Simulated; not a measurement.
# NaSeI (element-swapped structure): how the settings move a single-point run

Aim: see which settings change the result for NaSeI (element-swapped structure), by how much, and at what cost.

Computed with an electronic-structure code (reference: DFT r2SCAN, plane waves, PAW, scalar-relativistic, no spin polarisation, unless a step's input says otherwise).

## (1) The system as given

The structure is tetragonal, space group P4/nmm (No. 129). The conventional cell has a = 4.884 Å, b = 4.884 Å, c = 7.915 Å, α = 90.00°, β = 90.00°, γ = 90.00°. I (site symmetry 4mm) has 5 Se at 3.48 to 3.63 Å and 4 Na at 3.69 Å as nearest neighbours. Around Se (site symmetry 4mm) lie 4 Na at 2.95 Å. Na (site symmetry -4m2) has 4 Se at 2.95 Å and 4 Na at 3.45 Å and 4 I at 3.69 Å as nearest neighbours.

As a file:

```
CELL_PARAMETERS angstrom
4.88381 0.00000 0.00000
0.00000 4.88381 0.00000
0.00000 0.00000 7.91491
ATOMIC_POSITIONS crystal
I 0.25000 0.25000 0.65000
I 0.75000 0.75000 0.35000
Se 0.25000 0.25000 0.21000
Se 0.75000 0.75000 0.79000
Na 0.75000 0.25000 0.00000
Na 0.25000 0.75000 0.00000
```

## (2) The reference run

input.yaml reads:

```yaml
crystal:
  lattice:
    - [4.883812, 0.0, 0.0]
    - [0.0, 4.883812, 0.0]
    - [0.0, 0.0, 7.914907]
  atoms:
    - { symbol: I, position: [0.25, 0.25, 0.65] }
    - { symbol: I, position: [0.75, 0.75, 0.35] }
    - { symbol: Se, position: [0.25, 0.25, 0.21] }
    - { symbol: Se, position: [0.75, 0.75, 0.79] }
    - { symbol: Na, position: [0.75, 0.25, 0.0] }
    - { symbol: Na, position: [0.25, 0.75, 0.0] }
  symmetry: { tolerance: 0.0003 }
kpoints:
  mp_grid: { grid: [4, 4, 3], shift: [0, 0, 0] }
magnetization:
  spin_polarized: false
scf:
  occupations: { method: fermi_dirac }
hamiltonian:
  pseudopotentials: { kind: paw }
  xc: r2scan
basis:
  ecutwfc: 500
output:
  forces: true
  stress: true
  eigenvalues: true
```

Command:

```bash
> dft run input.yaml --threads 1 --pin off --max-ram 2560MiB --backend cpu --events-out ev --progress --plain --runs-dir out
```

What it wrote, cut to the lines that bear on the results:

```text
Warning: RAYON_NUM_THREADS=1 ignored (pool sized by the plan → 1); use --threads N
[...]
Pseudopotentials: kind: paw
Pseudopotential: I, paw, valence charge 17, recommended cutoff 500 eV (meta_gga), I.paw
Pseudopotential: Se, paw, valence charge 16, recommended cutoff 500 eV (meta_gga), Se.paw
Pseudopotential: Na, paw, valence charge 9, recommended cutoff 500 eV (meta_gga), Na.paw
Functional definition: r2SCAN
[...]
Crystal: 6 atoms, lattice volume = 188.783 Å³
Basis set: ecut = 500 eV, 4765 PW (Γ), exchange–correlation on 144×144×240 points (64 copies of the dense FFT grid, shifted against one another)
Bands: 51, of which v1, the nominal top of the filled ones, is band 42 counted from 1 (41 counted from 0)
Symmetry: 16 space group operations
Space group: P4/nmm (ITA 129), of the structure as read, at distance tolerance 1.7e-3 Å
k-points: 12 of 48
[...]
SCF iter   1: F=—  HF=-28990.484027 eV  |F-HF|=—  |Δ(HF+E_count)|=         —  Δρ=4.93e-3  dr2=3.34e-2  dr2_τ=2.23e-3  ethr=1.77e-3  ⟨swp⟩=7.9  Hψ=2438  notcnv=0  defer=10
[...]
SCF iter  10: F=-28990.496899 eV  HF=-28990.496899 eV  |F-HF|=9.50e-10  |Δ(HF+E_count)|=   9.02e-8  Δρ=2.25e-6  dr2=1.69e-8  dr2_τ=3.92e-10  ethr=1.19e-10  ⟨swp⟩=12.4  Hψ=2752  notcnv=0
[...]
SCF converged after 10 iterations
Free energy (F): -28990.496899 eV
[...]
E sigma→0 (E₀):  -28990.321388 eV
Entropy (-TS):   -0.351023 eV (-58.504 meV/atom)
Fermi energy:    4.171599 eV
[...]
--- Forces (eV/Å), atoms counted from 1 ---
  atom   1  I      0.00000000     0.00000000     0.59470483
  atom   2  I      0.00000000     0.00000000    -0.59470483
  atom   3  Se     0.00000000     0.00000000     0.18540341
  atom   4  Se     0.00000000     0.00000000    -0.18540341
  atom   5  Na    -0.00000000     0.00000000     0.00000000
  atom   6  Na    -0.00000000     0.00000000    -0.00000000
[...]
--- Stress (GPa, compression-positive) ---
       -0.940026       0.000000       0.000000
        0.000000      -0.940026       0.000000
        0.000000       0.000000      -2.124710
  P = ⅓ Tr σ = -1.3349 GPa (-13.349 kbar)
--- Band table (eV; the first three rows and the last of 12) ---
[...]
```

Wall time 17 s (1 thread of Intel Xeon Platinum 8375C at 2.90GHz (Ice Lake), shared host); peak memory 0.94 GiB.

## (3) Changed: occupations.method cold, occupations.width 0.01, dispersion d3bjatm

input.yaml, as its differences from that of step 2:

```diff
@@ -18,3 +18,3 @@
 scf:
-  occupations: { method: fermi_dirac }
+  occupations: { method: cold, width: 0.01 }
 hamiltonian:
@@ -22,2 +22,3 @@
   xc: r2scan
+  dispersion: d3bjatm
 basis:
```

Command:

```bash
> dft run input.yaml --threads 1 --pin off --max-ram 2560MiB --backend cpu --events-out ev --progress --plain --runs-dir out
```

What it wrote, cut to the lines that bear on the results:

```text
Warning: RAYON_NUM_THREADS=1 ignored (pool sized by the plan → 1); use --threads N
[...]
[... 5 set-up lines as earlier in the session ...]
[...]
Crystal: 6 atoms, lattice volume = 188.783 Å³
Basis set: ecut = 500 eV, 4765 PW (Γ), exchange–correlation on 144×144×240 points (64 copies of the dense FFT grid, shifted against one another)
Bands: 51, of which v1, the nominal top of the filled ones, is band 42 counted from 1 (41 counted from 0)
[... 2 set-up lines as earlier in the session ...]
k-points: 12 of 48
[...]
SCF converged after 13 iterations
Stability not checked: this state was not tested for a lower state beside it, because cold or Methfessel-Paxton smearing, or corrected tetrahedra, fill the levels in a way that the test cannot read (fill_not_monotonic; see scf.lower_state_search)
Free energy (F): -28990.992772 eV
[...]
E sigma→0 (E₀):  -28990.992743 eV
Entropy (-TS):   -0.000085 eV (-0.014 meV/atom)
Fermi energy:    4.169293 eV
[...]
--- Forces (eV/Å), atoms counted from 1 ---
  atom   1  I      0.00000000     0.00000000     0.44118889
  atom   2  I      0.00000000     0.00000000    -0.44118889
  atom   3  Se     0.00000000     0.00000000     0.11316233
  atom   4  Se     0.00000000     0.00000000    -0.11316233
  atom   5  Na     0.00000000     0.00000000     0.00000000
  atom   6  Na     0.00000000     0.00000000    -0.00000000
[...]
--- Stress (GPa, compression-positive) ---
       -1.623709       0.000000       0.000000
        0.000000      -1.623709       0.000000
        0.000000       0.000000      -3.130681
  P = ⅓ Tr σ = -2.1260 GPa (-21.260 kbar)
--- Band table (eV; the first three rows and the last of 12) ---
[...]
```

It took 17 s on 1 thread of Intel Xeon Platinum 8375C at 2.90GHz (Ice Lake), shared host; peak memory 0.92 GiB.

The energy moves by -111.9 meV/atom, nearly all of it the dispersion term itself (-115.6 meV/atom); that offset belongs to the model and is no gain or loss of stability; the pressure goes from -1.3 to -2.1 GPa and the largest force goes from 0.59 to 0.44 eV/Å.

## (4) Changing settings: occupations.method gaussian, occupations.width 0.01, dr2_threshold 1.0e-08, pseudopotentials.kind nc

input.yaml, as its differences from that of step 2:

```diff
@@ -18,5 +18,6 @@
 scf:
-  occupations: { method: fermi_dirac }
+  occupations: { method: gaussian, width: 0.01 }
+  convergence: { dr2_threshold: 1.0e-08 }
 hamiltonian:
-  pseudopotentials: { kind: paw }
+  pseudopotentials: { kind: nc }
   xc: r2scan
@@ -28 +29,5 @@
   eigenvalues: true
+  write_density: true
+  write_potential: true
+  elf: true
+  volumetric_format: npy
```

Command:

```bash
> dft run input.yaml --threads 1 --pin off --max-ram 2560MiB --backend cpu --events-out ev --progress --plain --runs-dir out
```

What it wrote, cut to the lines that bear on the results:

```text
Warning: basis.ecutwfc = 500 eV is below the records' recommended 1250 eV, and the density's cutoff is lower with it unless basis.ecutrho_ratio is high enough to keep the records' density cutoff: compare with a run at a higher cutoff
Warning: output.stress: scf.convergence.dr2_threshold = 1e-8 eV is looser than the 6e-10 eV advised for a printed stress (1e-10 eV for each atom of the cell: 6). What an SCF threshold leaves in a stress goes as its square root, and in the free energy as the threshold itself, and one [...]
Warning: RAYON_NUM_THREADS=1 ignored (pool sized by the plan → 1); use --threads N
[...]
Pseudopotentials: kind: nc
Pseudopotential: I, nc, valence charge 17, recommended cutoff 1230 eV (normal), I.nc.paw
Pseudopotential: Se, nc, valence charge 16, recommended cutoff 1230 eV (normal), Se.nc.paw
Pseudopotential: Na, nc, valence charge 9, recommended cutoff 1250 eV (normal), Na.nc.paw
[... 1 set-up line as earlier in the session ...]
[...]
Crystal: 6 atoms, lattice volume = 188.783 Å³
Basis set: ecut = 500 eV, 4765 PW (Γ), exchange–correlation on 144×144×240 points (64 copies of the dense FFT grid, shifted against one another)
[...]
[... 2 set-up lines as earlier in the session ...]
k-points: 12 of 48
[...]
SCF iter   1: F=—  HF=-14911.039560 eV  |F-HF|=—  |Δ(HF+E_count)|=         —  Δρ=4.95e-1  dr2=1.43e2  dr2_τ=2.87e3  ethr=3.10e-3  ⟨swp⟩=12.9  Hψ=3711  notcnv=0
[...]
SCF iter  14: F=-14852.752606 eV  HF=-14852.752606 eV  |F-HF|=1.18e-10  |Δ(HF+E_count)|=   1.66e-9  Δρ=3.26e-7  dr2=3.33e-10  dr2_τ=1.34e-9  ethr=9.91e-12  ⟨swp⟩=8.8  Hψ=3347  notcnv=0
[...]
SCF converged after 14 iterations
Free energy (F): -14852.752606 eV
[...]
E sigma→0 (E₀):  -14852.751386 eV
Entropy (-TS):   -0.002440 eV (-0.407 meV/atom)
Fermi energy:    4.258618 eV
[...]
--- Forces (eV/Å), atoms counted from 1 ---
  atom   1  I     -0.00000000     0.00000000     0.41744912
  atom   2  I     -0.00000000     0.00000000    -0.41744912
  atom   3  Se     0.00000000     0.00000000     0.01500993
  atom   4  Se     0.00000000     0.00000000    -0.01500993
  atom   5  Na     0.00000000     0.00000000     0.00000000
  atom   6  Na     0.00000000     0.00000000     0.00000000
[...]
--- Stress (GPa, compression-positive) ---
       -3.008851       0.000000       0.000000
        0.000000      -3.008851       0.000000
        0.000000       0.000000      -4.640541
  P = ⅓ Tr σ = -3.5527 GPa (-35.527 kbar)
--- Band table (eV; the first three rows and the last of 12) ---
[...]
```

Wall time 23 s (1 thread of Intel Xeon Platinum 8375C at 2.90GHz (Ice Lake), shared host); peak memory 0.83 GiB.

Total energies don't compare across a change of potentials; the pressure goes from -1.3 to -3.6 GPa and the largest force goes from 0.59 to 0.42 eV/Å. The smearing changed too. The cutoff is far under what these potentials recommend, so these values carry a basis error that can be large.

## (5) Changed: chi_scale 0.0

input.yaml, as its differences from that of step 2:

```diff
@@ -19,2 +19,3 @@
   occupations: { method: fermi_dirac }
+  initial_density: { chi_scale: 0.0 }
 hamiltonian:
```

Command:

```bash
> dft run input.yaml --threads 1 --pin off --max-ram 2560MiB --backend cpu --events-out ev --progress --plain --runs-dir out
```

What it wrote, cut to the lines that bear on the results:

```text
Warning: RAYON_NUM_THREADS=1 ignored (pool sized by the plan → 1); use --threads N
[...]
[... 5 set-up lines as earlier in the session ...]
[...]
Crystal: 6 atoms, lattice volume = 188.783 Å³
Basis set: ecut = 500 eV, 4765 PW (Γ), exchange–correlation on 144×144×240 points (64 copies of the dense FFT grid, shifted against one another)
Bands: 51, of which v1, the nominal top of the filled ones, is band 42 counted from 1 (41 counted from 0)
[... 2 set-up lines as earlier in the session ...]
k-points: 12 of 48
[...]
SCF iter  10: F=-28990.496899 eV  HF=-28990.496899 eV  |F-HF|=4.88e-8  |Δ(HF+E_count)|=   1.20e-7  Δρ=4.97e-6  dr2=4.56e-8  dr2_τ=1.63e-9  ethr=1.19e-10  ⟨swp⟩=12.9  Hψ=3517  notcnv=0
[...]
SCF converged after 10 iterations
Free energy (F): -28990.496899 eV
[...]
E sigma→0 (E₀):  -28990.321385 eV
Entropy (-TS):   -0.351029 eV (-58.505 meV/atom)
Fermi energy:    4.171627 eV
[...]
--- Forces (eV/Å), atoms counted from 1 ---
  atom   1  I      0.00000000     0.00000000     0.59479286
  atom   2  I      0.00000000     0.00000000    -0.59479286
  atom   3  Se     0.00000000     0.00000000     0.18527476
  atom   4  Se     0.00000000     0.00000000    -0.18527476
  atom   5  Na     0.00000000     0.00000000     0.00000000
  atom   6  Na     0.00000000     0.00000000     0.00000000
[...]
--- Stress (GPa, compression-positive) ---
       -0.940109       0.000000       0.000000
        0.000000      -0.940109       0.000000
        0.000000       0.000000      -2.124534
  P = ⅓ Tr σ = -1.3349 GPa (-13.349 kbar)
--- Band table (eV; the first three rows and the last of 12) ---
[...]
```

It took 16 s on 1 thread of Intel Xeon Platinum 8375C at 2.90GHz (Ice Lake), shared host; peak memory 0.91 GiB.

Energy and cycle count are those of the reference, so the change (start) left the result and the number of cycles as they were.

## (6) The same system, input altered

input.yaml, as its differences from that of step 2:

```diff
@@ -18,3 +18,4 @@
 scf:
-  occupations: { method: fermi_dirac }
+  occupations: { method: methfessel_paxton, width: 5.0 }
+  max_iter: 75
 hamiltonian:
```

Command:

```bash
> dft run input.yaml --threads 1 --pin off --max-ram 2560MiB --backend cpu --events-out ev --progress --plain --runs-dir out
```

What it wrote, cut to the lines that bear on the results:

```text
Warning: RAYON_NUM_THREADS=1 ignored (pool sized by the plan → 1); use --threads N
band count auto-derived: 119 (N_el = 84.0; filled up to band 42; 51 by the electrons, moments and atoms)
[...]
[... 5 set-up lines as earlier in the session ...]
[...]
Crystal: 6 atoms, lattice volume = 188.783 Å³
Basis set: ecut = 500 eV, 4765 PW (Γ), exchange–correlation on 144×144×240 points (64 copies of the dense FFT grid, shifted against one another)
Bands: 119, of which v1, the nominal top of the filled ones, is band 42 counted from 1 (41 counted from 0)
[... 1 set-up line as earlier in the session ...]
[...]
SCF converged after 7 iterations
Stability not checked: this state was not tested for a lower state beside it, because cold or Methfessel-Paxton smearing, or corrected tetrahedra, fill the levels in a way that the test cannot read (fill_not_monotonic; see scf.lower_state_search)
Free energy (F): -28992.829632 eV
[...]
E sigma→0 (E₀):  -28993.212558 eV
Entropy (-TS):   1.531701 eV (255.284 meV/atom)
Fermi energy:    5.711877 eV
[...]
--- Forces (eV/Å), atoms counted from 1 ---
  atom   1  I      0.00000000     0.00000000     0.15070311
  atom   2  I      0.00000000     0.00000000    -0.15070311
  atom   3  Se     0.00000000     0.00000000    -0.73963926
  atom   4  Se     0.00000000     0.00000000     0.73963926
  atom   5  Na     0.00000000     0.00000000     0.00000000
  atom   6  Na     0.00000000     0.00000000    -0.00000000
[...]
--- Stress (GPa, compression-positive) ---
        0.874358       0.000000       0.000000
        0.000000       0.874358       0.000000
        0.000000       0.000000      -1.342458
  P = ⅓ Tr σ = 0.1354 GPa (1.354 kbar)
--- Band table (eV; the first three rows and the last of 12) ---
[...]
```

It took 25 s on 1 thread of Intel Xeon Platinum 8375C at 2.90GHz (Ice Lake), shared host; peak memory 1 GiB.

## (7) A look at that input

This run ends as converged. That alone doesn't make the input a sound one.

The suspect setting: scf.occupations.method is methfessel_paxton; scf.occupations.width is 5.0. Occupations are smeared over electronvolts, wider than many features of the bands.

The way back: delete scf.occupations.width (the default then holds) and set scf.occupations.method to fermi_dirac.

Changing the smearing moves the energy by -481.9 meV/atom (σ→0 values), and the pressure goes from -1.3 to 0.1 GPa and the largest force goes from 0.59 to 0.74 eV/Å. Cost: 7 SCF cycles against 10, 25 s against 17 s.

## (8) Comparison

| run | ending | energy change | pressure (GPa) | gap (eV) | force (eV/Å) | cycles | time |
| --- | --- | --- | --- | --- | --- | --- | --- |
| reference | converged | 0 | -1.3 | 0.00 | 0.59 | 10 | 17 s |
| 1: occupations.method cold, occupations.width 0.01, dispersion d3bjatm | converged | -111.9 meV/atom (σ→0) (offset of the dispersion model) | -2.1 | 0.00 | 0.44 | 13 | 17 s |
| 2: occupations.method gaussian, occupations.width 0.01, dr2_threshold 1.0e-08, pseudopotentials.kind nc | converged | not comparable | -3.6 | 0.00 | 0.42 | 14 | 23 s |
| 3: chi_scale 0.0 | converged | 0.0 meV/atom | -1.3 | 0.00 | 0.59 | 10 | 16 s |
| 4: occupations.method methfessel_paxton, occupations.width 5.0 | converged | -481.9 meV/atom (σ→0) | 0.1 | 0.00 | 0.74 | 7 | 25 s |

Times don't compare one to one where runs were asked for different outputs or read a saved state (see the inputs); cycles may leave out searches for a lower state.

Residual by cycle in the longest SCF loop of each run; runs are numbered as in the table. The quantity is the density residual dr2, in eV.

| cycle | reference | run 1 | run 2 | run 3 | run 4 |
| --- | --- | --- | --- | --- | --- |
| 1 | 0.0334 | 0.0428 | 143 | 3.18 | 0.282 |
| 2 | 0.00989 | 0.0162 | 25.7 | 1.27 | 0.0123 |
| 3 | 0.00288 | 0.0104 | 15.8 | 0.456 | 0.00378 |
| 5 | 1.9e-4 | 0.00479 | 0.877 | 0.00334 | 5.8e-5 |
| 6 | 5.6e-5 | 0.00194 | 0.295 | 4.1e-4 | 1.2e-6 |
| 7 | 1.4e-5 | 0.0012 | 0.0874 | 7.4e-5 | 3.7e-8 |
| 8 | 1.8e-6 | 6.8e-4 | 0.013 | 6.6e-6 | - |
| 9 | 1.1e-7 | 2.6e-4 | 3.8e-4 | 7.6e-7 | - |
| 10 | 1.7e-8 | 3.7e-5 | 5.9e-5 | 4.6e-8 | - |
| 12 | - | 3.9e-7 | 1.3e-7 | - | - |
| 13 | - | 3.1e-8 | 8.3e-9 | - | - |
| 14 | - | - | 3.3e-10 | - | - |

What this shows: Run 2 ran under the cutoff that the potentials recommend, as the log warns, so basis error is mixed into its values, and swamps them where the cutoff is far short.

Caveats on the reference run: its mesh is coarse for a cell with so small a gap or none; the structure is made up and not relaxed.
